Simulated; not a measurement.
# Nb2GaP3: what a guessed cell relaxes into, part 3 of 4

Aim: relax a trial structure of Nb2GaP3 and see where it ends.

DFT PBE, scalar-relativistic, plane waves, PAW. Earlier steps stand in the parts before.

## 4. Spin check on a coarse mesh

input.yaml

```yaml
crystal:
  lattice:
    - [6.4176642498, 0.0, 0.0]
    - [-3.2088321249, 5.5578602733, 0.0]
    - [0.0, 0.0, 3.3336652347]
  atoms:
    - { symbol: Nb, position: [0.3333333333, 0.6666666667, 0.0], spin: 1.0 }
    - { symbol: Nb, position: [0.6666666667, 0.3333333333, 0.0], spin: 1.0 }
    - { symbol: Ga, position: [0.0, 0.0, 0.0] }
    - { symbol: P, position: [0.5, 0.0, 0.5] }
    - { symbol: P, position: [0.5, 0.5, 0.5] }
    - { symbol: P, position: [0.0, 0.5, 0.5] }
basis:
  ecutwfc: 420
kpoints:
  mp_grid: { grid: [3, 3, 6] }
hamiltonian:
  xc: pbe
scf:
  occupations: { method: gaussian, width: 0.1 }
  lower_state_search: "off"
output:
  forces: true
  stress: true
  eigenvalues: true
  populations: true
magnetization:
  spin_polarized: true
```

Run with:

```bash
$ dft run input.yaml --threads 1 --pin off --max-ram 2560MiB --backend cpu --events-out ev --progress --plain --runs-dir out
```

Log, shortened:

```text
[...]
SCF converged after 17 iterations
Magnetization: 0.0001 μB (27.0000 up, 27.0000 down)
Absolute magnetization: 0.0001 μB (∫|ρ↑−ρ↓|, with the PAW one-centre terms)
Spin contamination: 0.0000 ħ² per cell (⟨S²⟩ above its minimum at these occupations)
[...]
        0.000000       0.203902       0.000000
        0.000000       0.000000      -0.005258
  P = ⅓ Tr σ = 0.1342 GPa (1.342 kbar)
--- Band table (eV; the first three rows and the last of 24) ---
[...]
--- Löwdin populations: 6 sites ---
  site symbol       q [e]    m [muB]
     0     Nb     12.8530     0.0000
     1     Nb     12.8530     0.0000
     2     Ga     13.0781     0.0000
     3      P      4.9780    -0.0000
     4      P      4.9780    -0.0000
     5      P      4.9780    -0.0000
  spilling = 0.005218 (of n_electrons = 54.000000)
```

Wall time 14 s (1 thread of Arm Neoverse V1, shared host); peak memory 0.42 GiB.

By site:

```
atom  Löwdin electrons
 Nb1             12.85
 Nb2             12.85
 Ga3             13.08
  P4              4.98
  P5              4.98
  P6              4.98
```

The Löwdin counts miss 0.28 of the 54 electrons, which the atomic orbitals do not span, so they are no charges.

The same cell is solved with trial moments on Nb. The largest site moment that stays is 0.00 μB and the cell's total 0.00 μB. The workflow keeps spin only above 0.25 μB on a site, so the next run goes without spin.

## 5. Final relaxation

The end of the coarse run is made exact in the group found at a tolerance of 0.06 Å and reduced to its primitive cell.

input.yaml

```yaml
crystal:
  lattice:
    - [6.4176642498, 0.0, 0.0]
    - [-3.2088321249, 5.5578602733, 0.0]
    - [0.0, 0.0, 3.3336652347]
  atoms:
    - { symbol: Nb, position: [0.3333333333, 0.6666666667, 0.0] }
    - { symbol: Nb, position: [0.6666666667, 0.3333333333, 0.0] }
    - { symbol: Ga, position: [0.0, 0.0, 0.0] }
    - { symbol: P, position: [0.5, 0.0, 0.5] }
    - { symbol: P, position: [0.5, 0.5, 0.5] }
    - { symbol: P, position: [0.0, 0.5, 0.5] }
basis:
  ecutwfc: 420
kpoints:
  mp_grid: { grid: [6, 6, 12] }
hamiltonian:
  xc: pbe
scf:
  occupations: { method: gaussian, width: 0.1 }
output:
  forces: true
  stress: true
  eigenvalues: true
  write_density: true
  write_potential: true
  elf: true
  volumetric_format: npy
relax:
  adjacent_minimum: "off"
  f_tol: 0.01
  max_steps: 80
  cell: { stress_tol: 0.05 }
```

Run with:

```bash
$ dft run input.yaml --threads 1 --pin off --max-ram 2560MiB --backend cpu --events-out ev --progress --plain --runs-dir out
```

Log:

```text
Warning: RAYON_NUM_THREADS=1 ignored (pool sized by the plan → 1); use --threads N
[... 10 set-up lines as earlier in the session ...]
Crystal: 6 atoms, lattice volume = 118.907 Å³
Basis set: ecut = 420 eV, 2327 PW (Γ), exchange–correlation on 90×90×48 points (8 copies of the dense FFT grid, shifted against one another)
Bands: 33, of which v1, the nominal top of the filled ones, is band 27 counted from 1 (26 counted from 0)
[... 1 set-up line as earlier in the session ...]
Space group: P6/mmm (ITA 191), of the structure as read, at distance tolerance 4.9e-5 Å
k-points: 49 of 432
[... 10 set-up lines as earlier in the session ...]
SCF iter   1: F=—  HF=-15155.553710 eV  |F-HF|=—  |Δ(HF+E_count)|=         —  Δρ=4.84e-3  dr2=1.79e-2  ethr=1.77e-3  ⟨swp⟩=6.8  Hψ=7673  notcnv=0
preconditioner: auto → Kerker (q_TF=auto, 2.392 Å⁻¹)  [metal: Δε(μ)=0.023 eV  Ē_g=8.765 eV  σ=0.100 eV  W_gap=0.13  n_scr=32 (ndim 8)  ℏωp=21.0 eV  f_vac=0.000  D(μ)=4.62/eV (n_scr^D=32)]
SCF iter   2: F=—  HF=-15155.553696 eV  |F-HF|=—  |Δ(HF+E_count)|=   1.36e-5  Δρ=2.70e-3  dr2=6.73e-3  ethr=3.32e-5  ⟨swp⟩=2.0  Hψ=2346  notcnv=0  defer=2
SCF iter   3: F=—  HF=-15155.554710 eV  |F-HF|=—  |Δ(HF+E_count)|=   1.01e-3  Δρ=6.65e-4  dr2=5.94e-4  ethr=1.25e-5  ⟨swp⟩=2.0  Hψ=2467  notcnv=0  defer=3
SCF iter   4: F=—  HF=-15155.554538 eV  |F-HF|=—  |Δ(HF+E_count)|=   1.72e-4  Δρ=2.20e-4  dr2=4.63e-5  ethr=1.10e-6  ⟨swp⟩=2.0  Hψ=2504  notcnv=0  defer=3
SCF iter   5: F=—  HF=-15155.554505 eV  |F-HF|=—  |Δ(HF+E_count)|=   3.22e-5  Δρ=1.09e-4  dr2=1.50e-5  ethr=8.57e-8  ⟨swp⟩=2.0  Hψ=2249  notcnv=0  defer=3
SCF iter   6: F=—  HF=-15155.554510 eV  |F-HF|=—  |Δ(HF+E_count)|=   4.85e-6  Δρ=2.39e-5  dr2=7.72e-7  ethr=2.78e-8  ⟨swp⟩=2.0  Hψ=2493  notcnv=0  defer=3
SCF iter   7: F=-15155.554511 eV  HF=-15155.554511 eV  |F-HF|=6.18e-9  |Δ(HF+E_count)|=   3.06e-7  Δρ=3.84e-6  dr2=3.37e-8  ethr=1.85e-10  ⟨swp⟩=11.7  Hψ=12551  notcnv=0
SCF 1 converged in 7 iterations: F = -15155.554511 eV  dr2 = 3.37e-8
relax step   1: F+E_penalty+E_count = -15155.55451056 eV  Δ(F+E_penalty+E_count) = +0.000e0 eV  max|allowed force component| = 3.547e-17 eV/Å  Δτ_max = 0.0000 Å  P = +0.498 GPa  Ω = 118.907 Å³  (7 SCF iters, dr2 threshold 1.00e-7 eV, accepted)
Crystal: 6 atoms, lattice volume = 119.813 Å³
Basis set: ecut = 420 eV, 2375 PW (Γ), exchange–correlation on 90×90×48 points (8 copies of the dense FFT grid, shifted against one another)
[... 2 set-up lines as earlier in the session ...]
iter 1 solved again at ethr=2.65e-6 eV; its pass at ethr=3.10e-3 eV (dr2=1.43e-3 eV) is discarded
SCF iter   1: F=—  HF=-15155.560269 eV  |F-HF|=—  |Δ(HF+E_count)|=         —  Δρ=1.01e-3  dr2=1.47e-3  ethr=2.65e-6  ⟨swp⟩=2.3  Hψ=9373  notcnv=0
preconditioner: auto → Kerker (q_TF=auto, 2.389 Å⁻¹)  [metal: Δε(μ)=0.010 eV  Ē_g=8.794 eV  σ=0.100 eV  W_gap=0.05  n_scr=32 (ndim 8)  ℏωp=20.9 eV  f_vac=0.000  D(μ)=5.35/eV (n_scr^D=44)]
SCF iter   2: F=—  HF=-15155.560092 eV  |F-HF|=—  |Δ(HF+E_count)|=   1.76e-4  Δρ=6.07e-4  dr2=5.72e-4  ethr=2.65e-6  ⟨swp⟩=1.0  Hψ=1617  notcnv=0
SCF iter   3: F=—  HF=-15155.559973 eV  |F-HF|=—  |Δ(HF+E_count)|=   1.20e-4  Δρ=7.82e-5  dr2=1.08e-5  ethr=1.06e-6  ⟨swp⟩=2.0  Hψ=2263  notcnv=0
SCF iter   4: F=—  HF=-15155.559974 eV  |F-HF|=—  |Δ(HF+E_count)|=   9.35e-7  Δρ=4.67e-5  dr2=2.78e-6  ethr=2.01e-8  ⟨swp⟩=2.1  Hψ=2325  notcnv=0
iter 5 did not close the SCF: its close was put off for the readings that it lacked (scf_convergence_deferred on its scf_iter line)
SCF iter   5: F=-15155.559972 eV  HF=-15155.559972 eV  |F-HF|=1.09e-7  |Δ(HF+E_count)|=   1.93e-6  Δρ=1.71e-5  dr2=4.16e-7  ethr=5.15e-9  ⟨swp⟩=2.0  Hψ=2483  notcnv=0
SCF iter   6: F=-15155.559972 eV  HF=-15155.559972 eV  |F-HF|=9.55e-10  |Δ(HF+E_count)|=   1.36e-8  Δρ=4.55e-6  dr2=3.54e-8  ethr=7.70e-10  ⟨swp⟩=8.8  Hψ=11842  notcnv=0
SCF 2 converged in 6 iterations: F = -15155.559972 eV  dr2 = 3.54e-8
relax step   2: F+E_penalty+E_count = -15155.55997178 eV  Δ(F+E_penalty+E_count) = -5.461e-3 eV  max|allowed force component| = 1.388e-17 eV/Å  Δτ_max = 0.0000 Å  P = +0.161 GPa  Ω = 119.813 Å³  energy of the carried Pulay correction = -1.259e-4 eV  (6 SCF iters, dr2 threshold 6.00e-7 eV, accepted)
Crystal: 6 atoms, lattice volume = 120.361 Å³
Basis set: ecut = 420 eV, 2363 PW (Γ), exchange–correlation on 90×90×48 points (8 copies of the dense FFT grid, shifted against one another)
iter 1 solved again at ethr=2.04e-6 eV; its pass at ethr=3.10e-3 eV (dr2=1.10e-3 eV) is discarded
SCF iter   1: F=—  HF=-15155.561674 eV  |F-HF|=—  |Δ(HF+E_count)|=         —  Δρ=8.38e-4  dr2=1.10e-3  ethr=2.04e-6  ⟨swp⟩=2.5  Hψ=9156  notcnv=0
preconditioner: auto → Kerker (q_TF=auto, 2.387 Å⁻¹)  [metal: Δε(μ)=0.007 eV  Ē_g=8.797 eV  σ=0.100 eV  W_gap=0.04  n_scr=32 (ndim 8)  ℏωp=20.9 eV  f_vac=0.000  D(μ)=6.03/eV (n_scr^D=68)]
SCF iter   2: F=—  HF=-15155.561550 eV  |F-HF|=—  |Δ(HF+E_count)|=   1.24e-4  Δρ=5.01e-4  dr2=4.08e-4  ethr=2.04e-6  ⟨swp⟩=1.1  Hψ=1620  notcnv=0
SCF iter   3: F=—  HF=-15155.561479 eV  |F-HF|=—  |Δ(HF+E_count)|=   7.05e-5  Δρ=6.72e-5  dr2=8.92e-6  ethr=7.55e-7  ⟨swp⟩=2.0  Hψ=2196  notcnv=0
SCF iter   4: F=—  HF=-15155.561466 eV  |F-HF|=—  |Δ(HF+E_count)|=   1.31e-5  Δρ=2.34e-5  dr2=1.02e-6  ethr=1.65e-8  ⟨swp⟩=2.0  Hψ=2457  notcnv=0
SCF iter   5: F=—  HF=-15155.561466 eV  |F-HF|=—  |Δ(HF+E_count)|=   8.16e-8  Δρ=1.87e-5  dr2=2.68e-7  ethr=1.90e-9  ⟨swp⟩=2.0  Hψ=2556  notcnv=0
SCF iter   6: F=-15155.561466 eV  HF=-15155.561466 eV  |F-HF|=1.42e-9  |Δ(HF+E_count)|=   3.04e-7  Δρ=3.69e-6  dr2=2.06e-8  ethr=3.98e-10  ⟨swp⟩=10.4  Hψ=13235  notcnv=0
SCF 3 converged in 6 iterations: F = -15155.561466 eV  dr2 = 2.06e-8
relax step   3: F+E_penalty+E_count = -15155.56146580 eV  Δ(F+E_penalty+E_count) = -1.494e-3 eV  max|allowed force component| = 3.701e-17 eV/Å  Δτ_max = 0.0000 Å  P = +0.047 GPa  Ω = 120.361 Å³  energy of the carried Pulay correction = -1.994e-4 eV  (6 SCF iters, dr2 threshold 2.15e-7 eV, accepted)
Crystal: 6 atoms, lattice volume = 120.649 Å³
iter 1 solved again at ethr=4.67e-7 eV; its pass at ethr=3.10e-3 eV (dr2=2.52e-4 eV) is discarded
SCF iter   1: F=—  HF=-15155.561700 eV  |F-HF|=—  |Δ(HF+E_count)|=         —  Δρ=3.94e-4  dr2=2.03e-4  ethr=4.67e-7  ⟨swp⟩=3.0  Hψ=8357  notcnv=0
preconditioner: auto → Kerker (q_TF=auto, 2.386 Å⁻¹)  [metal: Δε(μ)=0.005 eV  Ē_g=8.807 eV  σ=0.100 eV  W_gap=0.03  n_scr=32 (ndim 8)  ℏωp=20.8 eV  f_vac=0.000  D(μ)=6.35/eV (n_scr^D=68)]
SCF iter   2: F=—  HF=-15155.561678 eV  |F-HF|=—  |Δ(HF+E_count)|=   2.14e-5  Δρ=2.35e-4  dr2=7.30e-5  ethr=3.75e-7  ⟨swp⟩=1.0  Hψ=1617  notcnv=0
SCF iter   3: F=—  HF=-15155.561654 eV  |F-HF|=—  |Δ(HF+E_count)|=   2.41e-5  Δρ=3.04e-5  dr2=1.91e-6  ethr=1.35e-7  ⟨swp⟩=2.1  Hψ=2121  notcnv=0
SCF iter   4: F=—  HF=-15155.561651 eV  |F-HF|=—  |Δ(HF+E_count)|=   3.13e-6  Δρ=1.94e-5  dr2=4.54e-7  ethr=3.53e-9  ⟨swp⟩=2.0  Hψ=2434  notcnv=0
SCF iter   5: F=—  HF=-15155.561651 eV  |F-HF|=—  |Δ(HF+E_count)|=   2.92e-7  Δρ=8.15e-6  dr2=8.66e-8  ethr=8.41e-10  ⟨swp⟩=2.0  Hψ=2498  notcnv=0
SCF iter   6: F=-15155.561651 eV  HF=-15155.561651 eV  |F-HF|=3.13e-10  |Δ(HF+E_count)|=   5.32e-9  Δρ=1.98e-6  dr2=5.19e-9  ethr=3.57e-11  ⟨swp⟩=10.0  Hψ=10818  notcnv=0
SCF 4 converged in 6 iterations: F = -15155.561651 eV  dr2 = 5.19e-9
relax step   4: F+E_penalty+E_count = -15155.56165095 eV  Δ(F+E_penalty+E_count) = -1.851e-4 eV  max|allowed force component| = 5.551e-17 eV/Å  Δτ_max = 0.0000 Å  P = -0.038 GPa  Ω = 120.649 Å³  energy of the carried Pulay correction = -2.384e-4 eV  (6 SCF iters, dr2 threshold 1.93e-8 eV, accepted)
Crystal: 6 atoms, lattice volume = 120.705 Å³
iter 1 solved again at ethr=2.67e-7 eV; its pass at ethr=3.10e-3 eV (dr2=1.44e-4 eV) is discarded
SCF iter   1: F=—  HF=-15155.561735 eV  |F-HF|=—  |Δ(HF+E_count)|=         —  Δρ=2.75e-4  dr2=1.27e-4  ethr=2.67e-7  ⟨swp⟩=3.0  Hψ=8159  notcnv=0
preconditioner: auto → Kerker (q_TF=auto, 2.386 Å⁻¹)  [metal: Δε(μ)=0.012 eV  Ē_g=8.816 eV  σ=0.100 eV  W_gap=0.07  n_scr=32 (ndim 8)  ℏωp=20.8 eV  f_vac=0.000  D(μ)=6.53/eV (n_scr^D=68)]
SCF iter   2: F=—  HF=-15155.561721 eV  |F-HF|=—  |Δ(HF+E_count)|=   1.46e-5  Δρ=1.61e-4  dr2=4.23e-5  ethr=2.35e-7  ⟨swp⟩=1.1  Hψ=1620  notcnv=0
SCF iter   3: F=—  HF=-15155.561702 eV  |F-HF|=—  |Δ(HF+E_count)|=   1.90e-5  Δρ=2.70e-5  dr2=1.60e-6  ethr=7.84e-8  ⟨swp⟩=2.2  Hψ=2005  notcnv=0
SCF iter   4: F=—  HF=-15155.561702 eV  |F-HF|=—  |Δ(HF+E_count)|=   4.86e-7  Δρ=1.95e-5  dr2=3.49e-7  ethr=2.96e-9  ⟨swp⟩=2.0  Hψ=2519  notcnv=0
SCF iter   5: F=—  HF=-15155.561702 eV  |F-HF|=—  |Δ(HF+E_count)|=   3.55e-7  Δρ=7.25e-6  dr2=7.27e-8  ethr=6.47e-10  ⟨swp⟩=2.0  Hψ=2406  notcnv=0
SCF iter   6: F=-15155.561702 eV  HF=-15155.561702 eV  |F-HF|=3.57e-9  |Δ(HF+E_count)|=   2.61e-9  Δρ=1.59e-6  dr2=2.35e-9  ethr=3.51e-11  ⟨swp⟩=10.0  Hψ=10945  notcnv=0
SCF 5 converged in 6 iterations: F = -15155.561702 eV  dr2 = 2.35e-9
relax step   5: F+E_penalty+E_count = -15155.56170175 eV  Δ(F+E_penalty+E_count) = -5.080e-5 eV  max|allowed force component| = 1.850e-17 eV/Å  Δτ_max = 0.0000 Å  P = +0.019 GPa  Ω = 120.705 Å³  energy of the carried Pulay correction = -2.440e-4 eV  (6 SCF iters, dr2 threshold 1.90e-8 eV, accepted)
[... 1 set-up line as earlier in the session ...]
iter 1 solved again at ethr=2.20e-7 eV; its pass at ethr=3.10e-3 eV (dr2=1.19e-4 eV) is discarded
SCF iter   1: F=—  HF=-15155.561485 eV  |F-HF|=—  |Δ(HF+E_count)|=         —  Δρ=2.34e-4  dr2=1.50e-6  ethr=2.20e-7  ⟨swp⟩=3.9  Hψ=11793  notcnv=0
preconditioner: auto → Kerker (q_TF=auto, 2.386 Å⁻¹)  [metal: Δε(μ)=0.013 eV  Ē_g=8.817 eV  σ=0.100 eV  W_gap=0.07  n_scr=32 (ndim 8)  ℏωp=20.8 eV  f_vac=0.000  D(μ)=6.54/eV (n_scr^D=68)]
SCF iter   2: F=—  HF=-15155.561871 eV  |F-HF|=—  |Δ(HF+E_count)|=   3.86e-4  Δρ=1.19e-4  dr2=4.06e-7  ethr=2.78e-9  ⟨swp⟩=2.0  Hψ=2521  notcnv=0
SCF iter   3: F=—  HF=-15155.562007 eV  |F-HF|=—  |Δ(HF+E_count)|=   1.36e-4  Δρ=1.01e-5  dr2=8.32e-9  ethr=7.52e-10  ⟨swp⟩=2.0  Hψ=2519  notcnv=0
SCF iter   4: F=—  HF=-15155.562008 eV  |F-HF|=—  |Δ(HF+E_count)|=   8.72e-7  Δρ=1.05e-6  dr2=1.99e-9  ethr=1.54e-11  ⟨swp⟩=2.0  Hψ=2580  notcnv=0
SCF iter   5: F=—  HF=-15155.562008 eV  |F-HF|=—  |Δ(HF+E_count)|=  1.82e-11  Δρ=2.81e-7  dr2=3.45e-10  ethr=3.68e-12  ⟨swp⟩=2.0  Hψ=2382  notcnv=0
SCF iter   6: F=-15155.562008 eV  HF=-15155.562008 eV  |F-HF|=3.64e-12  |Δ(HF+E_count)|=  2.18e-11  Δρ=1.10e-7  dr2=3.56e-11  ethr=1.00e-12  ⟨swp⟩=8.3  Hψ=8622  notcnv=0
SCF 6 converged in 6 iterations: F = -15155.562008 eV  dr2 = 3.56e-11
relax step   6: F+E_penalty+E_count = -15155.56200835 eV  Δ(F+E_penalty+E_count) = -3.066e-4 eV  max|allowed force component| = 1.850e-17 eV/Å  Δτ_max = 0.0000 Å  P = +0.021 GPa  Ω = 120.705 Å³  stress off target by 2.65e-2 GPa  SCF on the basis re-selected at this cell (its energy is not comparable with the rows above)  (6 SCF iters)
basis re-selected at this cell: Δ(F+E_penalty+E_count) = -3.066e-4 eV, ΔP = +0.002 GPa vs the last step (what re-selecting the basis moved, of the pressure what is left beyond the Pulay correction that the steps carried, after the strain that the cell walked since its last selection, with what the two solves' SCF thresholds leave and, on support functions, any second-order correction that the steps lacked; it is no measure of the basis error at this ecutwfc). This SCF's stress stands 2.65e-2 GPa from its target on what of the cell is left free (relax.cell.stress_tol is 5.00e-2 GPa) and its largest allowed force component is 1.85e-17 eV/Å (relax.f_tol is 1.00e-2 eV/Å): within both
SCF converged after 6 iterations
Free energy (F): -15155.562008 eV
Harris-Foulkes:  -15155.562008 eV  (|F-HF|=3.64e-12)
Internal energy: -15155.529314 eV  (E = F + TS)
E sigma→0 (E₀):  -15155.545661 eV
Entropy (-TS):   -0.032694 eV (-5.449 meV/atom)
Fermi energy:    10.408607 eV
--- Per-component energies (eV) ---
  E_band       = -328.739576
  E_kinetic    = 1114.091594
  E_local      = -4309.810558  (includes V_loc(G=0)·N_el)
  E_nonlocal   = 761.854308
  E_hartree    = 1704.562773
  E_xc         = -604.569893
  E_vxc        = -665.563900  (∫ρ·V_xc dr)
  E_paw        = -9837.730190  (= ΣΔE_a)
  E_vpaw       = -638.436612  (= ΣTr[D̂ρ^β])
  E_aug_tail   = -0.000086  (compensation charges beyond the density's cutoff)
  E_ewald      = -3983.927262
  E_smearing   = -0.032694  (= −TS)
  E_closure    = -0.000000  (closes the sum)
  Σ components = -15155.562008   (vs F -15155.562008, Δ=0.00e0)
--- Forces (eV/Å), atoms counted from 1 ---
  atom   1  Nb     0.00000000    -0.00000000     0.00000000
  atom   2  Nb     0.00000000     0.00000000     0.00000000
  atom   3  Ga     0.00000000     0.00000000     0.00000000
  atom   4  P      0.00000000     0.00000000     0.00000000
  atom   5  P      0.00000000    -0.00000000     0.00000000
  atom   6  P      0.00000000     0.00000000     0.00000000
  max |Σ_I F_I| component: 1.05e-30 eV/Å
--- Stress (GPa, compression-positive) ---
        0.026526      -0.000000       0.000000
        0.000000       0.026526       0.000000
        0.000000       0.000000       0.010089
  P = ⅓ Tr σ = 0.0210 GPa (0.210 kbar)
--- Band table (eV; the first three rows and the last of 49) ---
  k-point 0: bands = ["-45.1155", "-45.1095", "-21.2642", "-21.2642", "-21.1938", "-21.1938", "-21.1914", "-21.1795", "-4.6690", "-4.6171", "-4.6171", "-4.5922", "-4.5922", "-2.1406", "0.1303", "0.1303", "3.3526", "4.4911", "5.5664", "5.5664", "7.6369", "7.7125", "7.7125", "9.0191", "9.0191", "10.0266", "10.0266", "10.2295", "10.2295", "10.3666", "10.4273", "11.0959", "13.4022"]
  k-point 1: bands = ["-45.1140", "-45.1080", "-21.2608", "-21.2608", "-21.2141", "-21.2009", "-21.1913", "-21.1913", "-4.6622", "-4.6167", "-4.6167", "-4.5948", "-4.5948", "-2.0391", "0.1386", "0.1386", "3.5064", "4.5685", "5.6010", "5.6010", "7.4737", "7.4737", "7.6236", "8.5691", "8.5691", "10.1281", "10.2697", "10.2697", "10.4841", "10.7376", "10.7376", "11.1506", "13.5726"]
  k-point 2: bands = ["-45.1097", "-45.1039", "-21.2757", "-21.2589", "-21.2517", "-21.2517", "-21.1845", "-21.1845", "-4.6437", "-4.6157", "-4.6157", "-4.6018", "-4.6018", "-1.7461", "0.1602", "0.1602", "3.9479", "4.7772", "5.6659", "5.6659", "6.9846", "6.9846", "7.3894", "7.9889", "7.9889", "9.8959", "10.6474", "10.7856", "10.7856", "11.3061", "11.4770", "11.4770", "13.8644"]
  k-point 48: bands = ["-45.0897", "-45.0897", "-21.5058", "-21.5058", "-21.2187", "-21.1853", "-21.1853", "-21.1517", "-4.6312", "-4.6312", "-4.6115", "-4.6115", "-4.5678", "0.0922", "0.0922", "0.1405", "5.0125", "5.0125", "5.6992", "5.9066", "5.9066", "5.9702", "6.2007", "7.4604", "9.8792", "9.8792", "9.9482", "9.9482", "10.9545", "10.9959", "11.6199", "12.7264", "12.7264"]
--- Relaxed structure (5 steps of the walk, 5 accepted, 1 SCFs on fresh bases) ---
  F+E_penalty+E_count = -15155.56200835 eV   max|allowed force component| = 1.850e-17 eV/Å   (the final SCF, on the basis selected at the relaxed cell)
  cell:  # Å, volume = 120.7045 Å³
    - [6.514355158789786, -5.236495161004301e-35, 0.0]
    - [-3.257177579394893, 5.641597056786165, 0.0]
    - [0.0, 0.0, 3.284354167613702]
  atoms:
    - { symbol: Nb, position: [0.3333333333333333, 0.6666666666666667, 0.0] }
    - { symbol: Nb, position: [0.6666666666666667, 0.33333333333333326, 0.0] }
    - { symbol: Ga, position: [3.05926858724862e-35, -1.6965219627245491e-35, 0.0] }
    - { symbol: P, position: [0.5, 1.1189825711587451e-35, 0.49999999999999994] }
    - { symbol: P, position: [0.5, 0.49999999999999994, 0.49999999999999994] }
    - { symbol: P, position: [-2.7755575615628914e-17, 0.49999999999999994, 0.49999999999999994] }
```

It took 80 s on 1 thread of Arm Neoverse V1, shared host; peak memory 0.48 GiB.

The steps of the relaxation:

```csv
step,energy from step 1 (eV/cell),largest force component (eV/Å),pressure (GPa),volume (Å³)
1,0.0000,0.0000,0.50,118.91
2,-0.0055,0.0000,0.16,119.81
3,-0.0070,0.0000,0.05,120.36
4,-0.0071,0.0000,-0.04,120.65
5,-0.0072,0.0000,0.02,120.70
6,-0.0075,0.0000,0.02,120.70
```

Step 1 is the start. Step 6 repeats the geometry before it on a plane-wave basis chosen anew for that cell, so its energy need not be comparable with the rows above.

|  | before | after | change |
| --- | --- | --- | --- |
| a (Å) | 6.418 | 6.514 | +1.5 % |
| b (Å) | 6.418 | 6.514 | +1.5 % |
| c (Å) | 3.334 | 3.284 | -1.5 % |
| volume (Å³/atom) | 19.82 | 20.12 | +1.5 % |
| shortest distance (Å) | 2.492 | 2.497 | +0.2 % |
| space group (0.01 Å) | P6/mmm | P6/mmm | same |

Forces and stress were held to the start's 24 operations: a distortion of lower symmetry was not tested.

Density in a lattice plane of the grid's cell (edges 6.51 and 6.51 Å, at 0.000 of the third edge), which holds Nb and Ga.

Ten even steps from ' ' (0.06 e/Å³) to '@' (51.91 e/Å³):
```
--..                                        ..--
                                                
                                                
                                                
                                                
                                                
                                                
                                                
                                                
                                                
                                                
                                                
                                                
                                                
                                                
                                                
                                                
                                                
----..                                        ..
@@==                                          ==
```
Columns run along the first of these edges and rows up along the second, over one cell in 24 and 20 even steps from the bottom left corner. Atoms in the plane (fractional): Nb at (0.33, 0.67), Nb at (0.67, 0.33), Ga at (0.00, 1.00).

ELF in the same plane.

Ten even steps from '0' (0.07) to '9' (0.76):
```
013331111222222111233200
233321111111111111233311
333110000111100001233333
321100036776300001233333
111001599999510011112221
111015983499301111111111
221028941695111211100111
221038988951122211000012
221037998411222100000012
221014542112221124541012
221000000122211489973012
221000011222115988983012
211100111211159614982012
111111111110399438951011
112221111001599999510011
333333210000367763000112
333333210000111100001133
211333211111111111112333
000233211122222211113331
701333111222222211133310
```
Columns run along the first of these edges and rows up along the second, over one cell in 24 and 20 even steps from the bottom left corner. Atoms in the plane (fractional): Nb at (0.33, 0.67), Nb at (0.67, 0.33), Ga at (0.00, 1.00).

Both are smooth fields of the valence electrons: close to the nuclei they are not physical.

Outside the cores ELF peaks at 0.84 on the P–Nb line, 0.8 Å from P; 0.83 beside P, off the lines to its neighbours, 0.9 Å from P; 0.83 in the shell around P, 0.9 Å from P.

(Continued in part 4 of 4.)
